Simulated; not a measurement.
# B12Ru: what a guessed cell relaxes into, part 2 of 3

Where does this trial cell of B12Ru go when cell and atoms are let free?

DFT PBE, scalar-relativistic, plane waves, PAW.

## Step 3: Coarse relaxation

Input file input.yaml:

```yaml
crystal:
  lattice:
    - [2.59590503, 1.49874647, 4.75092706]
    - [-2.59590503, 1.49874647, 4.75092706]
    - [0.0, -2.99749293, 4.75092706]
  atoms:
    - { symbol: B, position: [0.0, 0.0, 0.5] }
    - { symbol: B, position: [0.5, 0.0, 0.0] }
    - { symbol: B, position: [0.0, 0.5, 0.0] }
    - { symbol: B, position: [0.5, 0.5, 0.0] }
    - { symbol: B, position: [0.0, 0.5, 0.5] }
    - { symbol: B, position: [0.5, 0.0, 0.5] }
    - { symbol: B, position: [0.22099639, 0.22099639, 0.22099639] }
    - { symbol: B, position: [0.77900361, 0.77900361, 0.77900361] }
    - { symbol: B, position: [0.43156348, 0.43156348, 0.43156348] }
    - { symbol: B, position: [0.56843652, 0.56843652, 0.56843652] }
    - { symbol: B, position: [0.30721664, 0.30721664, 0.30721664] }
    - { symbol: B, position: [0.69278336, 0.69278336, 0.69278336] }
    - { symbol: Ru, position: [0.0, 0.0, 0.0] }
basis:
  ecutwfc: 420
kpoints:
  mp_grid: { grid: [6, 6, 6] }
hamiltonian:
  xc: pbe
scf:
  occupations: { method: gaussian, width: 0.1 }
  lower_state_search: "off"
output:
  forces: true
  stress: true
  eigenvalues: true
relax:
  adjacent_minimum: "off"
  f_tol: 0.04
  max_steps: 70
  cell: { stress_tol: 0.4 }
```

On the command line:

```console
$ dft run input.yaml --threads 1 --pin off --max-ram 2560MiB --backend cpu --events-out ev --progress --plain --runs-dir out
```

The program printed:

```text
Warning: RAYON_NUM_THREADS=1 ignored (pool sized by the plan → 1); use --threads N
Engine: dft, aarch64-unknown-linux-gnu
Pseudopotentials: kind: paw
Pseudopotential: B, paw, valence charge 3, recommended cutoff 420 eV (normal), B.paw
Pseudopotential: Ru, paw, valence charge 16, recommended cutoff 420 eV (normal), Ru.paw
Functional definition: PBE
  parameter kappa = 0.804
  parameter beta = 0.06672455060314922
  exchange = pbe_x(kappa = kappa, mu = beta*pi^2/3)
  correlation = pbe_c(beta = beta)
Crystal: 13 atoms, lattice volume = 110.904 Å³
Basis set: ecut = 420 eV, 2169 PW (Γ), exchange–correlation on 80×80×80 points (8 copies of the dense FFT grid, shifted against one another)
Bands: 39, of which v1, the nominal top of the filled ones, is band 26 counted from 1 (25 counted from 0)
Symmetry: 12 space group operations
Space group: R-3m (ITA 166), of the structure as read, at distance tolerance 4.8e-5 Å
k-points: 32 of 216
Non-local potential: B, projectors of the file, l = 0: 2, l = 1: 2, l = 2: 1
Non-local potential: Ru, projectors of the file, l = 0: 3, l = 1: 2, l = 2: 2, l = 3: 1
PAW form: soft (Blöchl's): semilocal exchange-correlation on the pseudo side does not see the compensation charge
PAW one-centre angular grid: B, 110 points (default); XC on 64 Gauss nodes
PAW one-centre angular grid: Ru, 590 points (default); XC on 64 Gauss nodes
Initial density: superposition of atomic densities (neutral atoms: chi_scale 0, normalization atom), corrected by the library's trained network
Initial wavefunctions: pseudopotential atomic-orbital guess
Functional: x = pbe(κ = 0.804, μ = 0.2195149727645171), c = pbe(β = 0.06672455060314922)
SCF iter   1: F=—  HF=-7723.619118 eV  |F-HF|=—  |Δ(HF+E_count)|=         —  Δρ=2.07e-2  dr2=1.11e0  ethr=1.77e-3  ⟨swp⟩=6.0  Hψ=5504  notcnv=0  defer=20
preconditioner: auto → Kerker (q_TF=auto, 2.405 Å⁻¹)  [metal: Δε(μ)=0.015 eV  Ē_g=8.366 eV  σ=0.100 eV  W_gap=0.08  n_scr=20 (ndim 8)  ℏωp=23.4 eV  f_vac=0.000  D(μ)=6.27/eV (n_scr^D=58)]
SCF iter   2: F=—  HF=-7723.525556 eV  |F-HF|=—  |Δ(HF+E_count)|=   9.36e-2  Δρ=1.11e-2  dr2=3.67e-1  ethr=1.77e-3  ⟨swp⟩=1.0  Hψ=1504  notcnv=0  defer=23
SCF iter   3: F=—  HF=-7723.471506 eV  |F-HF|=—  |Δ(HF+E_count)|=   5.40e-2  Δρ=1.69e-3  dr2=8.00e-3  ethr=7.05e-4  ⟨swp⟩=2.3  Hψ=1441  notcnv=0  defer=27
SCF iter   4: F=—  HF=-7723.470142 eV  |F-HF|=—  |Δ(HF+E_count)|=   1.36e-3  Δρ=3.92e-4  dr2=1.41e-4  ethr=1.54e-5  ⟨swp⟩=2.1  Hψ=1554  notcnv=0  defer=33
SCF iter   5: F=—  HF=-7723.470143 eV  |F-HF|=—  |Δ(HF+E_count)|=   4.60e-7  Δρ=6.10e-5  dr2=4.51e-6  ethr=2.71e-7  ⟨swp⟩=2.1  Hψ=1736  notcnv=0  defer=33
SCF iter   6: F=—  HF=-7723.470149 eV  |F-HF|=—  |Δ(HF+E_count)|=   5.70e-6  Δρ=1.59e-5  dr2=4.38e-7  ethr=8.67e-9  ⟨swp⟩=2.6  Hψ=2021  notcnv=0  defer=178
SCF iter   7: F=-7723.470149 eV  HF=-7723.470149 eV  |F-HF|=4.63e-9  |Δ(HF+E_count)|=  3.17e-10  Δρ=4.30e-6  dr2=1.41e-8  ethr=1.92e-10  ⟨swp⟩=9.9  Hψ=5439  notcnv=0
SCF 1 converged in 7 iterations: F = -7723.470149 eV  dr2 = 1.41e-8
relax step   1: F+E_penalty+E_count = -7723.47014856 eV  Δ(F+E_penalty+E_count) = +0.000e0 eV  max|allowed force component| = 2.322e1 eV/Å  Δτ_max = 0.0000 Å  P = +29.684 GPa  Ω = 110.904 Å³  (7 SCF iters, dr2 threshold 1.00e-7 eV, accepted)
Crystal: 13 atoms, lattice volume = 117.230 Å³
Basis set: ecut = 420 eV, 2277 PW (Γ), exchange–correlation on 80×80×80 points (8 copies of the dense FFT grid, shifted against one another)
Initial density: handed on by an earlier stage of this run
Initial wavefunctions: those handed on with the density
SCF iter   1: F=—  HF=-7731.592071 eV  |F-HF|=—  |Δ(HF+E_count)|=         —  Δρ=5.33e-2  dr2=6.52e0  ethr=3.10e-3  ⟨swp⟩=6.7  Hψ=5248  notcnv=0  defer=10
preconditioner: auto → Kerker (q_TF=auto, 2.383 Å⁻¹)  [metal: Δε(μ)=0.040 eV  Ē_g=8.131 eV  σ=0.100 eV  W_gap=0.21  n_scr=26 (ndim 8)  ℏωp=22.7 eV  f_vac=0.000  D(μ)=5.69/eV (n_scr^D=58)]
SCF iter   2: F=—  HF=-7730.676436 eV  |F-HF|=—  |Δ(HF+E_count)|=   9.16e-1  Δρ=2.62e-2  dr2=1.72e0  ethr=3.10e-3  ⟨swp⟩=2.6  Hψ=2036  notcnv=0  defer=106
SCF iter   3: F=—  HF=-7730.334385 eV  |F-HF|=—  |Δ(HF+E_count)|=   3.42e-1  Δρ=3.85e-3  dr2=2.32e-2  ethr=3.10e-3  ⟨swp⟩=2.1  Hψ=1806  notcnv=0  defer=106
SCF iter   4: F=—  HF=-7730.332699 eV  |F-HF|=—  |Δ(HF+E_count)|=   1.69e-3  Δρ=2.24e-3  dr2=8.38e-3  ethr=4.46e-5  ⟨swp⟩=2.6  Hψ=2293  notcnv=0  defer=163
SCF iter   5: F=—  HF=-7730.332135 eV  |F-HF|=—  |Δ(HF+E_count)|=   5.64e-4  Δρ=5.46e-4  dr2=6.34e-4  ethr=1.61e-5  ⟨swp⟩=1.0  Hψ=1080  notcnv=0  defer=163
SCF iter   6: F=—  HF=-7730.332108 eV  |F-HF|=—  |Δ(HF+E_count)|=   2.74e-5  Δρ=1.48e-4  dr2=2.87e-5  ethr=1.22e-6  ⟨swp⟩=1.1  Hψ=1106  notcnv=0  defer=163
SCF iter   7: F=-7730.332107 eV  HF=-7730.332107 eV  |F-HF|=1.25e-7  |Δ(HF+E_count)|=   8.73e-7  Δρ=3.14e-5  dr2=9.39e-7  ethr=2.50e-9  ⟨swp⟩=10.2  Hψ=6930  notcnv=0
SCF 2 converged in 7 iterations: F = -7730.332107 eV  dr2 = 9.39e-7
relax step   2: F+E_penalty+E_count = -7730.33210705 eV  Δ(F+E_penalty+E_count) = -6.862e0 eV  max|allowed force component| = 9.435e0 eV/Å  Δτ_max = 0.1281 Å  P = +8.281 GPa  Ω = 117.230 Å³  energy of the carried Pulay correction = -1.010e-2 eV  (7 SCF iters, dr2 threshold 1.30e-6 eV, accepted)
Crystal: 13 atoms, lattice volume = 119.131 Å³
Basis set: ecut = 420 eV, 2325 PW (Γ), exchange–correlation on 80×80×80 points (8 copies of the dense FFT grid, shifted against one another)
SCF iter   1: F=—  HF=-7733.715392 eV  |F-HF|=—  |Δ(HF+E_count)|=         —  Δρ=3.74e-2  dr2=3.51e0  ethr=3.10e-3  ⟨swp⟩=7.2  Hψ=5496  notcnv=0  defer=4
preconditioner: auto → Kerker (q_TF=auto, 2.376 Å⁻¹)  [metal: Δε(μ)=0.072 eV  Ē_g=8.256 eV  σ=0.100 eV  W_gap=0.39  n_scr=26 (ndim 8)  ℏωp=22.6 eV  f_vac=0.000  D(μ)=3.92/eV (n_scr^D=26)]
SCF iter   2: F=—  HF=-7733.150977 eV  |F-HF|=—  |Δ(HF+E_count)|=   5.64e-1  Δρ=2.04e-2  dr2=1.12e0  ethr=3.10e-3  ⟨swp⟩=1.8  Hψ=1590  notcnv=0  defer=79
SCF iter   3: F=—  HF=-7732.890115 eV  |F-HF|=—  |Δ(HF+E_count)|=   2.61e-1  Δρ=2.06e-3  dr2=6.10e-3  ethr=2.15e-3  ⟨swp⟩=2.1  Hψ=1875  notcnv=0  defer=114
SCF iter   4: F=—  HF=-7732.889899 eV  |F-HF|=—  |Δ(HF+E_count)|=   2.16e-4  Δρ=6.82e-4  dr2=6.18e-4  ethr=1.17e-5  ⟨swp⟩=2.3  Hψ=2082  notcnv=0  defer=157
SCF iter   5: F=—  HF=-7732.889827 eV  |F-HF|=—  |Δ(HF+E_count)|=   7.22e-5  Δρ=1.15e-4  dr2=1.82e-5  ethr=1.19e-6  ⟨swp⟩=2.3  Hψ=1460  notcnv=0  defer=157
SCF iter   6: F=-7732.889827 eV  HF=-7732.889827 eV  |F-HF|=3.07e-9  |Δ(HF+E_count)|=   3.11e-7  Δρ=2.81e-5  dr2=1.04e-6  ethr=2.50e-9  ⟨swp⟩=11.3  Hψ=6550  notcnv=0
SCF 3 converged in 6 iterations: F = -7732.889827 eV  dr2 = 1.04e-6
relax step   3: F+E_penalty+E_count = -7732.88982683 eV  Δ(F+E_penalty+E_count) = -2.558e0 eV  max|allowed force component| = 4.995e0 eV/Å  Δτ_max = 0.1134 Å  P = +2.069 GPa  Ω = 119.131 Å³  energy of the carried Pulay correction = -1.303e-2 eV  (6 SCF iters, dr2 threshold 1.30e-6 eV, accepted)
[... from here on, the SCF cycles and remarks between the steps are left out ...]
relax step   4: F+E_penalty+E_count = -7733.84619339 eV  Δ(F+E_penalty+E_count) = -9.564e-1 eV  max|allowed force component| = 3.531e0 eV/Å  Δτ_max = 0.1693 Å  P = +2.641 GPa  Ω = 117.557 Å³  energy of the carried Pulay correction = -1.061e-2 eV  (6 SCF iters, dr2 threshold 1.30e-6 eV, accepted)
relax step   5: F+E_penalty+E_count = -7734.91104173 eV  Δ(F+E_penalty+E_count) = -1.065e0 eV  max|allowed force component| = 2.140e0 eV/Å  Δτ_max = 0.1950 Å  P = +2.669 GPa  Ω = 115.496 Å³  energy of the carried Pulay correction = -7.388e-3 eV  (6 SCF iters, dr2 threshold 1.30e-6 eV, accepted)
relax step   6: F+E_penalty+E_count = -7735.51513670 eV  Δ(F+E_penalty+E_count) = -6.041e-1 eV  max|allowed force component| = 4.179e-1 eV/Å  Δτ_max = 0.1630 Å  P = +1.432 GPa  Ω = 114.256 Å³  energy of the carried Pulay correction = -5.423e-3 eV  (6 SCF iters, dr2 threshold 1.30e-6 eV, accepted)
relax step   7: F+E_penalty+E_count = -7735.53596256 eV  Δ(F+E_penalty+E_count) = -2.083e-2 eV  max|allowed force component| = 1.355e-1 eV/Å  Δτ_max = 0.0345 Å  P = +0.693 GPa  Ω = 114.531 Å³  energy of the carried Pulay correction = -5.860e-3 eV  (6 SCF iters, dr2 threshold 1.30e-6 eV, accepted)
relax step   8: F+E_penalty+E_count = -7735.53635113 eV  Δ(F+E_penalty+E_count) = -3.886e-4 eV  max|allowed force component| = 2.665e-2 eV/Å  Δτ_max = 0.0043 Å  P = -0.213 GPa  Ω = 115.069 Å³  energy of the carried Pulay correction = -6.713e-3 eV  (6 SCF iters, dr2 threshold 1.30e-6 eV, accepted)
relax step   9: F+E_penalty+E_count = -7735.59648933 eV  Δ(F+E_penalty+E_count) = -6.014e-2 eV  max|allowed force component| = 2.558e-2 eV/Å  Δτ_max = 0.0000 Å  P = +0.314 GPa  Ω = 115.069 Å³  stress off target by 7.02e-1 GPa  SCF on the basis re-selected at this cell (its energy is not comparable with the rows above)  (6 SCF iters)
relax step  10: F+E_penalty+E_count = -7735.59733395 eV  Δ(F+E_penalty+E_count) = -8.446e-4 eV  max|allowed force component| = 2.553e-2 eV/Å  Δτ_max = 0.0014 Å  P = +0.041 GPa  Ω = 115.267 Å³  energy of the carried Pulay correction = -3.376e-4 eV  (6 SCF iters, dr2 threshold 1.23e-6 eV, accepted)
iter 1 solved again at ethr=1.77e-7 eV; its pass at ethr=3.10e-3 eV (dr2=9.19e-5 eV) is discarded
SCF iter   1: F=—  HF=-7735.597647 eV  |F-HF|=—  |Δ(HF+E_count)|=         —  Δρ=1.13e-5  dr2=1.62e-8  ethr=1.77e-7  ⟨swp⟩=3.0  Hψ=8257  notcnv=0
eigensolver tolerance schedule: the retry pair's looser diagonalisation over-reported the residual by 5653.24 of it (diagonalisation noise at 0.48 of the residual, at the tolerance the schedule requests for it); recorded, not acted on — ethr = c·dr2/N_el stays at c = 1.0e-1
preconditioner: auto → Kerker (q_TF=auto, 2.389 Å⁻¹)  [metal: Δε(μ)=0.003 eV  Ē_g=8.679 eV  σ=0.100 eV  W_gap=0.02  n_scr=20 (ndim 8)  ℏωp=22.9 eV  f_vac=0.000  D(μ)=5.57/eV (n_scr^D=56)]
SCF iter   2: F=—  HF=-7735.597683 eV  |F-HF|=—  |Δ(HF+E_count)|=   3.59e-5  Δρ=6.01e-6  dr2=4.53e-9  ethr=3.12e-11  ⟨swp⟩=3.1  Hψ=2797  notcnv=0
iter 3 did not close the SCF: its close was put off for the readings that it lacked (scf_convergence_deferred on its scf_iter line)
SCF iter   3: F=-7735.597683 eV  HF=-7735.597683 eV  |F-HF|=9.82e-11  |Δ(HF+E_count)|=   4.80e-8  Δρ=5.67e-7  dr2=1.81e-10  ethr=8.72e-12  ⟨swp⟩=2.0  Hψ=1957  notcnv=0
iter 4 did not close the SCF: its close was put off for the readings that it lacked (scf_convergence_deferred on its scf_iter line)
SCF iter   4: F=-7735.597683 eV  HF=-7735.597683 eV  |F-HF|=1.09e-11  |Δ(HF+E_count)|=  1.53e-10  Δρ=1.93e-7  dr2=4.53e-11  ethr=1.00e-12  ⟨swp⟩=1.0  Hψ=1248  notcnv=0
iter 5 did not close the SCF: its close was put off for the readings that it lacked (scf_convergence_deferred on its scf_iter line)
SCF iter   5: F=-7735.597683 eV  HF=-7735.597683 eV  |F-HF|=1.82e-12  |Δ(HF+E_count)|=  3.64e-12  Δρ=3.26e-8  dr2=1.37e-12  ethr=1.00e-12  ⟨swp⟩=1.0  Hψ=1248  notcnv=0
iter 6 did not close the SCF: its close was put off for the readings that it lacked (scf_convergence_deferred on its scf_iter line)
SCF iter   6: F=-7735.597683 eV  HF=-7735.597683 eV  |F-HF|=1.82e-12  |Δ(HF+E_count)|=  1.82e-12  Δρ=9.03e-9  dr2=8.42e-14  ethr=1.00e-12  ⟨swp⟩=1.0  Hψ=1248  notcnv=0
SCF iter   7: F=-7735.597683 eV  HF=-7735.597683 eV  |F-HF|=9.09e-13  |Δ(HF+E_count)|=  9.09e-13  Δρ=4.91e-9  dr2=3.04e-14  ethr=1.00e-12  ⟨swp⟩=2.0  Hψ=3442  notcnv=0
SCF 11 converged in 7 iterations: F = -7735.597683 eV  dr2 = 3.04e-14
relax step  11: F+E_penalty+E_count = -7735.59768319 eV  Δ(F+E_penalty+E_count) = -3.492e-4 eV  max|allowed force component| = 2.553e-2 eV/Å  Δτ_max = 0.0000 Å  P = +0.041 GPa  Ω = 115.267 Å³  stress off target by 1.21e-1 GPa  SCF on the basis re-selected at this cell (its energy is not comparable with the rows above)  (7 SCF iters)
basis re-selected at this cell: Δ(F+E_penalty+E_count) = -3.492e-4 eV, ΔP = +0.000 GPa vs the last step (what re-selecting the basis moved, of the pressure what is left beyond the Pulay correction that the steps carried, after the strain that the cell walked since its last selection, with what the two solves' SCF thresholds leave and, on support functions, any second-order correction that the steps lacked; it is no measure of the basis error at this ecutwfc). This SCF's stress stands 1.21e-1 GPa from its target on what of the cell is left free (relax.cell.stress_tol is 4.00e-1 GPa) and its largest allowed force component is 2.55e-2 eV/Å (relax.f_tol is 4.00e-2 eV/Å): within both
SCF converged after 7 iterations
Free energy (F): -7735.597683 eV
Harris-Foulkes:  -7735.597683 eV  (|F-HF|=9.09e-13)
Internal energy: -7735.569839 eV  (E = F + TS)
E sigma→0 (E₀):  -7735.583761 eV
Entropy (-TS):   -0.027844 eV (-2.142 meV/atom)
Fermi energy:    9.900897 eV
--- Per-component energies (eV) ---
  E_band       = -142.601253
  E_kinetic    = 1076.040310
  E_local      = -2585.625059  (includes V_loc(G=0)·N_el)
  E_nonlocal   = 495.774200
  E_hartree    = 905.301409
  E_xc         = -566.216352
  E_vxc        = -683.633255  (∫ρ·V_xc dr)
  E_paw        = -4405.272983  (= ΣΔE_a)
  E_vpaw       = -255.760077  (= ΣTr[D̂ρ^β])
  E_aug_tail   = -0.000191  (compensation charges beyond the density's cutoff)
  E_ewald      = -2655.571174
  E_smearing   = -0.027844  (= −TS)
  E_closure    = 0.000000  (closes the sum)
  Σ components = -7735.597683   (vs F -7735.597683, Δ=0.00e0)
--- Forces (eV/Å), atoms counted from 1 ---
  atom   1  B      0.00000000     0.00000000    -0.00000000
  atom   2  B      0.00000000     0.00000000     0.00000000
  atom   3  B      0.00000000     0.00000000    -0.00000000
  atom   4  B      0.00000000     0.00000000     0.00000000
  atom   5  B     -0.00000000     0.00000000    -0.00000000
  atom   6  B      0.00000000     0.00000000     0.00000000
  atom   7  B      0.00000000     0.00000000     0.02553499
  atom   8  B     -0.00000000    -0.00000000    -0.02553499
  atom   9  B     -0.00000000     0.00000000     0.00539724
  atom  10  B      0.00000000    -0.00000000    -0.00539724
  atom  11  B     -0.00000000    -0.00000000    -0.00945705
  atom  12  B      0.00000000     0.00000000     0.00945705
  atom  13  Ru     0.00000000     0.00000000     0.00000000
  max |Σ_I F_I| component: 9.25e-18 eV/Å
--- Stress (GPa, compression-positive) ---
        0.120779      -0.000000       0.000000
       -0.000000       0.120779      -0.000000
        0.000000      -0.000000      -0.118306
  P = ⅓ Tr σ = 0.0411 GPa (0.411 kbar)
--- Band table (eV; the first three rows and the last of 32) ---
  k-point 0: bands = ["-62.4965", "-32.7902", "-32.4227", "-32.4227", "-4.8708", "-2.1866", "-0.5082", "0.0743", "0.6365", "0.6365", "2.5801", "3.5230", "3.5230", "3.6058", "3.6058", "3.6738", "3.7100", "3.7100", "5.0487", "7.7845", "7.7845", "8.3162", "8.9641", "8.9641", "9.5419", "9.5419", "9.9374", "9.9374", "11.4333", "11.4542", "12.1743", "13.6825", "13.6825", "14.5297", "14.5297", "14.7427", "15.4609", "15.4609", "15.6190"]
  k-point 1: bands = ["-62.4965", "-32.7902", "-32.4227", "-32.4227", "-4.7398", "-2.4354", "-0.6135", "-0.0053", "0.6964", "0.7854", "2.3422", "2.6405", "3.3539", "3.4907", "3.7689", "4.0590", "4.3607", "4.6770", "5.1118", "7.5558", "7.8058", "8.5185", "8.6254", "8.8437", "9.5072", "9.6507", "9.8541", "9.9340", "11.2990", "11.4442", "12.2412", "13.0290", "13.6815", "13.8365", "14.0737", "14.6344", "15.3029", "15.3342", "15.6902"]
  k-point 2: bands = ["-62.4965", "-32.7902", "-32.4227", "-32.4227", "-4.3646", "-3.0322", "-0.7782", "-0.1521", "0.8954", "1.1382", "1.8520", "1.9435", "3.1824", "3.5876", "4.1600", "4.5547", "5.2113", "5.4613", "5.5572", "7.4074", "7.7243", "8.1115", "8.2680", "8.8409", "9.0553", "9.6559", "9.8250", "10.6361", "10.9390", "11.3297", "11.6403", "12.3556", "12.9918", "13.5021", "14.0659", "14.6090", "14.8378", "14.8734", "15.9026"]
  k-point 31: bands = ["-62.4965", "-32.7902", "-32.4227", "-32.4227", "-3.8365", "-2.9702", "-1.8510", "-0.0798", "0.7691", "0.7691", "1.4116", "1.4116", "3.5535", "3.5969", "5.1222", "5.1222", "5.8008", "5.8008", "5.9640", "7.9922", "8.1606", "8.1606", "8.9225", "8.9225", "8.9771", "8.9771", "9.7271", "9.7271", "10.9927", "10.9927", "12.2042", "12.8910", "12.9290", "13.3004", "13.5024", "13.5024", "13.9325", "13.9325", "14.5721"]
--- Relaxed structure (9 steps of the walk, 9 accepted, 2 SCFs on fresh bases) ---
  F+E_penalty+E_count = -7735.59768319 eV   max|allowed force component| = 2.553e-2 eV/Å   (the final SCF, on the basis selected at the relaxed cell)
  cell:  # Å, volume = 115.2667 Å³
    - [2.8577747471535737, 1.6499370209817448, 4.074339888939102]
    - [-2.8577747471535737, 1.6499370209817448, 4.074339888939102]
    - [3.946422130982562e-35, -3.299874037675547, 4.074339890675539]
  atoms:
    - { symbol: B, position: [0.0, 0.0, 0.49999999999999994] }
    - { symbol: B, position: [0.5, 0.0, 0.0] }
    - { symbol: B, position: [0.0, 0.5, 0.0] }
    - { symbol: B, position: [0.5, 0.5, 0.0] }
    - { symbol: B, position: [0.0, 0.5, 0.4999999999999999] }
    - { symbol: B, position: [0.5, 0.0, 0.4999999999999999] }
    - { symbol: B, position: [0.16923224580819177, 0.16923224580819177, 0.16923224580819168] }
    - { symbol: B, position: [0.8307677541918085, 0.8307677541918085, 0.8307677541918081] }
    - { symbol: B, position: [0.4336166628612666, 0.4336166628612666, 0.4336166628612664] }
    - { symbol: B, position: [0.5663833371387336, 0.5663833371387336, 0.5663833371387335] }
    - { symbol: B, position: [0.30355335709333525, 0.30355335709333525, 0.30355335709333514] }
    - { symbol: B, position: [0.6964466429066648, 0.6964466429066648, 0.6964466429066646] }
    - { symbol: Ru, position: [6.084646995645158e-20, 6.084646995645105e-20, 6.084647066421785e-20] }
```

Wall time 80 s (1 thread of Arm Neoverse V2, shared host); peak memory 0.43 GiB.

The steps of the relaxation:

| step | E - E(step 1) (eV/cell) | largest force component (eV/Å) | pressure (GPa) | volume (Å³) |
| --- | --- | --- | --- | --- |
| 1 | 0.0000 | 23.2209 | 29.68 | 110.90 |
| 2 | -6.8620 | 9.4345 | 8.28 | 117.23 |
| 3 | -9.4197 | 4.9949 | 2.07 | 119.13 |
| 4 | -10.3760 | 3.5307 | 2.64 | 117.56 |
| 5 | -11.4409 | 2.1401 | 2.67 | 115.50 |
| 6 | -12.0450 | 0.4179 | 1.43 | 114.26 |
| 7 | -12.0658 | 0.1355 | 0.69 | 114.53 |
| 8 | -12.0662 | 0.0267 | -0.21 | 115.07 |
| 9 | -12.1263 | 0.0256 | 0.31 | 115.07 |
| 10 | -12.1272 | 0.0255 | 0.04 | 115.27 |
| 11 | -12.1275 | 0.0255 | 0.04 | 115.27 |

Step 1 is the start. Steps 9, 11 each repeat the geometry before them on a plane-wave basis chosen anew, so the energy can jump there without any move.

Lengths and angles in the start's conventional setting:

|  | before | after | change |
| --- | --- | --- | --- |
| a (Å) | 5.192 | 5.716 | +10.1 % |
| b (Å) | 5.192 | 5.716 | +10.1 % |
| c (Å) | 14.253 | 12.223 | -14.2 % |
| volume (Å³/atom) | 8.53 | 8.87 | +3.9 % |
| shortest distance (Å) | 1.229 | 1.590 | +29.4 % |
| space group (0.01 Å) | R-3m | R-3m | same |

The run keeps the 12 symmetry operations of the start, so it could not have lowered the symmetry.

(Continued in part 3 of 3.)
